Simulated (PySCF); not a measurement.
# C5H8FN: runs on many settings, part 2 of 2

PySCF 2.14.0. Atoms count from 0. Earlier steps stand in the parts before.

## Step 5: TDDFT and polarisability: B97-2/pcSseg-1

The job: settings as JSON, then the geometry in Å.

```
{"job": {"kind": "uv", "xc": "B97-2", "basis": "pcSseg-1", "nstates": 6, "ntriplets": 5, "tda": true, "scf": {"guess": "1e", "max_cycle": 73}}, "charge": 0, "multiplicity": 1}
C     -3.013706     0.436562     0.205169
N     -1.899050     0.720013    -0.282589
C     -1.000406    -0.319991    -0.701887
C      0.251784    -0.255770     0.120884
C      1.446005     0.041609    -0.360347
C      2.699542     0.100497     0.452349
F      2.484671    -0.224687     1.767205
H     -3.659650     1.244245     0.516890
H     -3.395637    -0.583855     0.336842
H     -1.451308    -1.323730    -0.604119
H     -0.760355    -0.133044    -1.752478
H      0.126501    -0.459717     1.175167
H      1.596340     0.260983    -1.408224
H      3.446702    -0.607573     0.070914
H      3.124151     1.112446     0.442313
```

With the program's defaults for keys left out, this is: TDA B97-2/pcSseg-1, vertical, gas phase, core orbitals frozen in the response.

Log:

```text
final grid: 121616 points
cycle   1  E = -228.3809825025  dE =  4.148e+01  |g| = 1.242e+01  |ddm| = 1.055e+02
cycle   2  E = -212.4949836841  dE =  1.589e+01  |g| = 1.814e+01  |ddm| = 1.056e+02
cycle   3  E = -320.0129908280  dE = -1.075e+02  |g| = 9.941e+00  |ddm| = 1.188e+01
cycle   4  E = -302.7899426226  dE =  1.722e+01  |g| = 9.433e+00  |ddm| = 2.055e+01
cycle   5  E = -294.0311054349  dE =  8.759e+00  |g| = 1.043e+01  |ddm| = 3.335e+01
cycle   6  E = -345.4959283176  dE = -5.146e+01  |g| = 3.433e+00  |ddm| = 2.870e+01
cycle   7  E = -346.9293839065  dE = -1.433e+00  |g| = 2.732e+00  |ddm| = 5.254e+00
cycle   8  E = -347.4867150727  dE = -5.573e-01  |g| = 2.330e+00  |ddm| = 3.960e+00
cycle   9  E = -349.5826604911  dE = -2.096e+00  |g| = 7.195e-01  |ddm| = 2.528e+00
cycle  10  E = -349.6827319715  dE = -1.001e-01  |g| = 4.222e-01  |ddm| = 8.539e-01
cycle  11  E = -349.7194597064  dE = -3.673e-02  |g| = 1.049e-01  |ddm| = 3.073e-01
cycle  12  E = -349.7211729251  dE = -1.713e-03  |g| = 4.073e-02  |ddm| = 9.370e-02
cycle  13  E = -349.7214860305  dE = -3.131e-04  |g| = 1.486e-02  |ddm| = 3.809e-02
cycle  14  E = -349.7215348141  dE = -4.878e-05  |g| = 4.963e-03  |ddm| = 1.218e-02
cycle  15  E = -349.7215400491  dE = -5.235e-06  |g| = 2.330e-03  |ddm| = 5.481e-03
cycle  16  E = -349.7215413081  dE = -1.259e-06  |g| = 4.863e-04  |ddm| = 2.610e-03
cycle  17  E = -349.7215413694  dE = -6.129e-08  |g| = 1.603e-04  |ddm| = 6.902e-04
cycle  18  E = -349.7215413745  dE = -5.075e-09  |g| = 6.360e-05  |ddm| = 1.507e-04
cycle  19  E = -349.7215413752  dE = -7.508e-10  |g| = 2.682e-05  |ddm| = 7.165e-05
converged SCF energy = -349.7215413752

Static polarisability (au): isotropic 64.160, principal 46.778 48.563 97.137

Singlet excitations
state   eV       nm        f      main configurations
  1   4.9162    252.2   0.00316   H->L 0.88
  2   6.1545    201.5   0.07856   H-1->L 0.81
  3   6.4013    193.7   0.05927   H->L+1 0.79, H-1->L+1 0.13
  4   7.4951    165.4   0.19644   H-2->L 0.58, H-2->L+1 0.21
  5   7.7324    160.3   0.02326   H->L+2 0.65, H-1->L+2 0.26
  6   7.8475    158.0   0.10296   H->L+3 0.82

Triplet excitations (Tamm-Dancoff, eV): 4.1307 4.5731 5.2052 6.2131 6.3057
```

Run time: 83 s. Hardware: 1 thread, shared host.

Despite a poor start guess, the SCF converged in 19 cycles.

The orbitals next to the gap, with their largest atomic shares:

```tsv
orbital	eV	atoms
HOMO−3	-9.41	F6 36 %, C4 16 %, C5 15 %
HOMO−2	-8.61	C0 34 %, N1 31 %, C3 10 %
HOMO−1	-7.37	C3 36 %, C4 31 %, N1 16 %
HOMO	-6.90	N1 54 %, C4 7 %, H9 7 %
LUMO	-0.49	C0 40 %, N1 29 %, C4 12 %
LUMO+1	0.55	C3 32 %, C4 29 %, N1 13 %
LUMO+2	1.75	H12 23 %, H13 22 %, H14 21 %
```

With each of the 6 states as a Gaussian band of 0.4 eV half-width at 1/e, the curve within the window shown has maxima at 252 nm (ε 130), 198 nm (ε 5,100), 163 nm (ε 11,000) L/(mol cm). Beyond the last state computed it falls off for lack of states. The curve at chosen wavelengths:

nm, ε (L/mol/cm) and a bar:
```
      152       3252 #########
      157       7961 #####################
      163      11111 ##############################
      168       8682 #######################
      174       3622 ##########
      179       1568 ####
      184       1820 #####
      190       3603 ##########
      195       4856 #############
      201       4863 #############
      206       3747 ##########
      211       2341 ######
      217       1042 ###
      222        449 #
      228        155 
      233         88 
      238         88 
      244        111 
      249        126 
      255        125 
      260        111 
      265         89 
      271         61 
      276         41 
      282         23 
      287         14
```

Leading natural transition orbitals of singlet state 4: the hole lies on C0 19 %; N1 18 %; C2, C3 about 11 % each; the particle on C3, C4 about 25 % each; N1 10 %; C0 9 %.

Leading natural transition orbitals of singlet state 1: the hole lies on N1 64 %; H8 10 %; H9 8 %; the particle on N1 34 %; C0 33 %; H7, H8 about 9 % each.

Ground-state properties from the same run:

```tsv
property	computed
dipole moment (D)	1.66
polarisability (Å³)	9.51
HOMO–LUMO gap (eV)	6.42
−ε(HOMO) (eV)	6.90
```

The fields below are evaluated on a grid from the run's orbitals.

Frontier orbitals at B97-2/pcSseg-1, with the share of their density that lies nearest to each atom:

```tsv
orbital	energy (eV)	lies on
HOMO	-6.90	N1 54 %; H8, H9 about 9 % each; C2, C3, C4 about 6 % each
LUMO	-0.49	N1 27 %; C0 27 %; C3, C4 about 9 % each
```

ELF in a plane through or near 6 of the atoms.

Ten even steps from '0' (0.00) to '9' (1.00):
```
0000000000000000000000000000
0000000000000000000000000000
0000000000000000000000000000
0000000000000001100000000000
0000000000000048720000000000
0000000002420079940000000000
0000021003541058841000000000
0000699403653145453000000000
0002999935578582263013200000
0003999967688197451278720000
0001899846465465321599940000
0000123452017982001699830000
0000002676119993002588510000
0000026828407993001232100000
0000026878402981000100000000
0000002443100000000000000000
0000000000000000000000000000
0000000000000000000000000000
0000000000000000000000000000
0000000000000000000000000000
```
The map spans 12.5 Å across and 8.6 Å up, centred on the molecule. Atoms in the plane (x, y in Å): C2 (1.0, 0.7), C3 (-0.3, -0.1), F6 (-2.6, -1.6), H8 (3.4, -0.4), H11 (-0.2, -1.1), H13 (-3.5, 0.2).

log10 of the density (e/Å³) in the same plane.

Values, 10 rows by 14 columns:
```
-4.0 -4.0 -4.0 -4.0 -4.0 -4.0 -4.0 -4.0 -4.0 -4.0 -4.0 -4.0 -4.0 -4.0
-4.0 -4.0 -4.0 -4.0 -4.0 -3.7 -3.6 -3.2 -3.1 -3.5 -4.0 -4.0 -4.0 -4.0
-4.0 -4.0 -4.0 -3.6 -2.9 -2.2 -2.4 -1.7 -1.5 -2.3 -3.5 -4.0 -4.0 -4.0
-4.0 -3.9 -2.6 -1.9 -1.7 -0.9 -1.2 -0.6 -0.2 -1.1 -2.2 -2.7 -3.6 -4.0
-4.0 -3.3 -1.4 -0.3 -0.6 -0.1 -0.1  0.0  0.7 -0.5 -1.1 -1.5 -2.6 -4.0
-4.0 -3.2 -1.3  0.0  0.1 -0.3  0.2  0.1 -0.5 -0.7  0.1 -0.5 -2.1 -3.9
-4.0 -3.7 -2.1 -0.6  0.7 -0.8 -0.3 -0.3 -1.6 -1.2 -0.4 -0.9 -2.4 -4.0
-4.0 -4.0 -2.4 -0.6  0.7 -0.8 -1.5 -1.5 -2.4 -2.1 -1.8 -2.2 -3.2 -4.0
-4.0 -4.0 -4.0 -2.3 -1.7 -2.4 -3.3 -3.4 -3.9 -3.7 -3.4 -3.8 -4.0 -4.0
-4.0 -4.0 -4.0 -4.0 -4.0 -4.0 -4.0 -4.0 -4.0 -4.0 -4.0 -4.0 -4.0 -4.0
```
The map spans 12.5 Å across and 8.6 Å up, centred on the molecule. Atoms in the plane (x, y in Å): C2 (1.0, 0.7), C3 (-0.3, -0.1), F6 (-2.6, -1.6), H8 (3.4, -0.4), H11 (-0.2, -1.1), H13 (-3.5, 0.2).

On the surface of density 0.002 e/bohr³ the electrostatic potential runs from -1.75 V near N1 to 1.01 V near H13.

## Step 6: Indirect couplings: PBE0/Sadlej pVTZ

Settings changed since step 5:

```diff
@@ -1,2 +1,2 @@
-{"job": {"kind": "uv", "xc": "B97-2", "basis": "pcSseg-1", "nstates": 6, "ntriplets": 5, "tda": true, "scf": {"guess": "1e", "max_cycle": 73}}, "charge": 0, "multiplicity": 1}
+{"job": {"kind": "j", "xc": "PBE0", "basis": "Sadlej pVTZ", "scf": {"aux": "def2-universal-jkfit", "conv": 1e-06}}, "charge": 0, "multiplicity": 1}
 C     -3.013706     0.436562     0.205169
```

Level: PBE0/Sadlej pVTZ indirect spin-spin coupling, non-relativistic, gas phase.

Log:

```text
final grid: 121616 points
cycle   1  E = -349.5088162263  dE =  8.611e-01  |g| = 5.096e-01  |ddm| = 4.521e+01
cycle   2  E = -349.4484313205  dE =  6.038e-02  |g| = 7.697e-01  |ddm| = 5.607e+00
cycle   3  E = -349.5628469492  dE = -1.144e-01  |g| = 1.104e-01  |ddm| = 2.315e+00
cycle   4  E = -349.5649699014  dE = -2.123e-03  |g| = 5.592e-02  |ddm| = 8.397e-01
cycle   5  E = -349.5656444677  dE = -6.746e-04  |g| = 1.364e-02  |ddm| = 1.996e-01
cycle   6  E = -349.5656835235  dE = -3.906e-05  |g| = 3.398e-03  |ddm| = 1.357e-01
cycle   7  E = -349.5656859824  dE = -2.459e-06  |g| = 9.375e-04  |ddm| = 2.343e-02
cycle   8  E = -349.5656861789  dE = -1.965e-07  |g| = 3.441e-04  |ddm| = 5.342e-03
converged SCF energy = -349.5656861789

Indirect spin-spin couplings (Hz)
  i      j    bonds     total        FC       PSO       DSO        SD
  0 C    1 N    1     -4.997   -10.630     7.765    -0.052    -2.080
  0 C    2 C    2     -4.956    -4.444    -0.437    -0.075         -
  0 C    3 C    3      3.917     3.902     0.069    -0.053         -
  0 C    5 C    5      0.243     0.260     0.027    -0.044         -
  0 C    7 H    1    167.484   167.248    -0.480     0.716         -
  0 C    8 H    1    141.497   141.343    -0.622     0.776         -
  0 C    9 H    3     10.704    11.090    -0.393     0.008         -
  0 C   10 H    3      7.543     7.875     0.185    -0.517         -
  0 C   11 H    4     -0.318    -0.293     0.029    -0.053         -
  1 N    2 C    1      4.394     3.957     0.953    -0.095    -0.421
  1 N    3 C    2     -0.414    -0.718     0.191    -0.021     0.134
  1 N    4 C    3     -1.729    -1.692    -0.013     0.009    -0.034
  1 N    5 C    4      0.461     0.454    -0.009     0.010     0.006
  1 N    7 H    2     -8.872   -10.387     1.441     0.224    -0.149
  1 N    8 H    2      4.553     2.883     1.463     0.270    -0.063
  1 N    9 H    2      0.532     0.229     0.189     0.098     0.015
  1 N   10 H    2     -0.291    -0.471     0.190     0.022    -0.033
  1 N   11 H    3     -1.347    -1.333    -0.060    -0.024     0.071
  1 N   12 H    4      0.987     0.908     0.049     0.028     0.002
  1 N   13 H    5     -1.017    -1.046    -0.050     0.080    -0.002
  1 N   14 H    5     -1.519    -1.534    -0.022     0.031     0.007
  2 C    3 C    1     44.474    45.320    -1.093     0.247         -
  2 C    4 C    2      2.073     2.332    -0.250    -0.009         -
  2 C    5 C    3      5.841     5.855     0.034    -0.049         -
  2 C    6 F    4      0.380     0.547    -0.025    -0.151     0.010
  2 C    7 H    3     17.248    17.553     0.285    -0.590         -
  2 C    8 H    3     13.359    13.557    -0.196    -0.002         -
  2 C    9 H    1    113.100   111.817     0.277     1.006         -
  2 C   10 H    1    125.922   124.745     0.179     0.998         -
  2 C   11 H    2      2.101     2.311    -0.077    -0.133         -
  2 C   12 H    3      7.113     7.188    -0.149     0.073         -
  2 C   13 H    4     -1.736    -1.679     0.156    -0.213         -
  2 C   14 H    4     -1.262    -1.199     0.158    -0.221         -
  3 C    4 C    1     76.986    86.004    -9.235     0.217         -
  3 C    5 C    2     -2.268    -1.978    -0.277    -0.013         -
  3 C    6 F    3     11.649    13.765    -2.075     0.075    -0.116
  3 C    7 H    4     -2.137    -2.072     0.200    -0.265         -
  3 C    8 H    4     -1.787    -1.721     0.045    -0.111         -
  3 C    9 H    2     -5.317    -5.233    -0.056    -0.028         -
  3 C   10 H    2     -7.592    -7.320    -0.197    -0.075         -
  3 C   11 H    1    144.068   143.389    -0.367     1.047         -
  3 C   12 H    2     -3.061    -1.221    -1.436    -0.404         -
  3 C   13 H    3      4.697     4.891     0.154    -0.348         -
  3 C   14 H    3      4.580     4.776     0.138    -0.334         -
  4 C    5 C    1     42.899    44.319    -1.672     0.252         -
  4 C    6 F    2     10.530    13.174    -3.102    -0.059     0.517
  4 C    7 H    5      0.312     0.370     0.169    -0.227         -
  4 C    9 H    3      5.795     5.970     0.135    -0.310         -
  4 C   10 H    3      5.758     5.974    -0.347     0.131         -
  4 C   11 H    2     -1.100     0.699    -1.453    -0.345         -
  4 C   12 H    1    138.916   138.104    -0.155     0.967         -
  4 C   13 H    2     -4.666    -4.474    -0.100    -0.092         -
  4 C   14 H    2     -4.531    -4.359    -0.084    -0.088         -
  5 C    6 F    1   -244.414  -286.697    23.798     0.744    17.741
  5 C    9 H    4     -0.913    -0.852     0.157    -0.218         -
  5 C   10 H    4     -0.247    -0.183     0.100    -0.164         -
  5 C   11 H    3      6.203     6.238    -0.028    -0.007         -
  5 C   12 H    2     10.932    11.100    -0.057    -0.111         -
  5 C   13 H    1    134.768   134.180    -0.436     1.025         -
  5 C   14 H    1    135.024   134.439    -0.440     1.025         -
  6 F    7 H    7     -0.190    -0.058     0.272    -0.402    -0.002
  6 F    8 H    7     -0.152    -0.044     0.198    -0.307     0.000
  6 F    9 H    5     -0.500    -0.217     0.288    -0.530    -0.042
  6 F   10 H    5      0.355     0.825     0.461    -0.885    -0.046
  6 F   11 H    4      0.784     1.376    -1.927     1.349    -0.015
  6 F   12 H    3     19.658    22.416    -0.576    -2.054    -0.128
  6 F   13 H    2     44.165    39.106     9.558    -1.178    -3.321
  6 F   14 H    2     44.375    39.334     9.529    -1.178    -3.310
  7 H    8 H    2     13.295    14.164     2.464    -3.333         -
  7 H    9 H    4     -1.700    -1.038     1.262    -1.924         -
  7 H   10 H    4     -3.627    -3.052     1.304    -1.879         -
  7 H   12 H    6     -0.210     0.027     0.622    -0.859         -
  7 H   13 H    7     -0.194     0.007     0.556    -0.757         -
  8 H    9 H    4      0.393    -0.095    -1.295     1.783         -
  8 H   10 H    4     -3.161    -2.736     0.943    -1.368         -
  8 H   12 H    6     -0.153     0.071     0.637    -0.860         -
  8 H   13 H    7     -0.201    -0.041     0.465    -0.625         -
  8 H   14 H    7     -0.284    -0.107     0.499    -0.676         -
  9 H   10 H    2    -10.669   -10.210     1.556    -2.015         -
  9 H   11 H    3      4.272     4.280     0.244    -0.252         -
  9 H   12 H    4     -2.284    -1.985     0.749    -1.048         -
  9 H   13 H    5      3.063     3.254     0.517    -0.707         -
  9 H   14 H    5      1.705     2.019     0.855    -1.168         -
 10 H   11 H    3      8.547     9.447     1.813    -2.712         -
 11 H   12 H    3     12.810    14.274     1.628    -3.092         -
 11 H   13 H    4     -3.404    -3.009     0.955    -1.350         -
 11 H   14 H    4     -3.495    -3.130     0.874    -1.240         -
 12 H   13 H    3      2.794     2.815     0.411    -0.433         -
 12 H   14 H    3      2.564     2.616     0.475    -0.528         -
 13 H   14 H    2    -14.412   -13.874     1.643    -2.181         -
```

It took 2 min on 1 thread, shared host.

The basis is not made for couplings: without tight functions at the nuclei these values are rough.

In short: J(C5,F6) -244.4 Hz, J(C0,H7) 167.5 Hz, J(C3,H11) 144.1 Hz (means over like pairs).

## Step 7: Side by side: spin-spin couplings

Couplings (Hz), each a mean over the pairs like the one named, with basis size and wall time:

```tsv
run	C0–H7	C3–H11	C5–H13	C4–H12	C5–F6	C0–H8	C2–H9	functions	time
WP04/pcseg-1	186.8	172.9	169.0	167.7	-164.4	161.7	157.6	138	57 s
PBE0/IGLO-II	166.2	148.9	137.7	142.5	-248.1	139.7	123.6	202	82 s
PBE0/Sadlej pVTZ	167.5	144.1	134.9	138.9	-244.4	141.5	119.5	240	2 min
```

## Step 8: Outcome

The summary covers parts 1 to 2.

| quantity | value |
| --- | --- |
| largest coupling of the table (WP04/pcseg-1) | 1J(C,H) C0–H7, 186.8 Hz |
| lowest singlet (B97-2/pcSseg-1) | 4.92 eV (252 nm), f = 0.003 |
| brightest single state of those computed | state 4, 7.50 eV, f = 0.196 |
| lowest triplet | 4.13 eV |
| surface potential, least and greatest | -1.75 V and 1.01 V |
| range of J(C0,H7), mean over like pairs | 166.2 to 186.8 Hz |
| property runs in this session | 5, of which 1 failed and 0 gave unsound results |

In words: Single values in the summary come from the first run of each kind that ended normally (WP04/pcseg-1; B97-2/pcSseg-1), which need not be the best level. In the run at WP04/pcseg-1, the largest coupling of the table is C0–H7, 186.8 Hz, of which the Fermi-contact term gives 186.5 Hz. Couplings across rotatable bonds belong to this one conformer; where others are populated, the observed values are averages. The first singlet state (HOMO→LUMO 0.88) lies at 4.92 eV and is weak; of the 6 states computed, the strongest absorption comes from state 4 at 7.50 eV (the last state computed is bright too, and its partners may lie past the list). The lowest triplet lies 0.79 eV below the lowest singlet. States above −ε(HOMO) lie where TDDFT describes them poorly and they hang on the basis; the brightest is among them. The basis of B97-2/pcSseg-1 has no diffuse functions, so Rydberg states are missing and the high states are unreliable. At B97-2/pcSseg-1, counted by nearest atom on the grid, the HOMO lies on N1 54 %; H8, H9 about 9 % each, the LUMO on N1 27 %; C0 27 %. The coupling C0–H7, as a mean over pairs of its kind, runs from 166.2 Hz (PBE0/IGLO-II) to 186.8 Hz (WP04/pcseg-1). Couplings from bases without tight functions are rough.
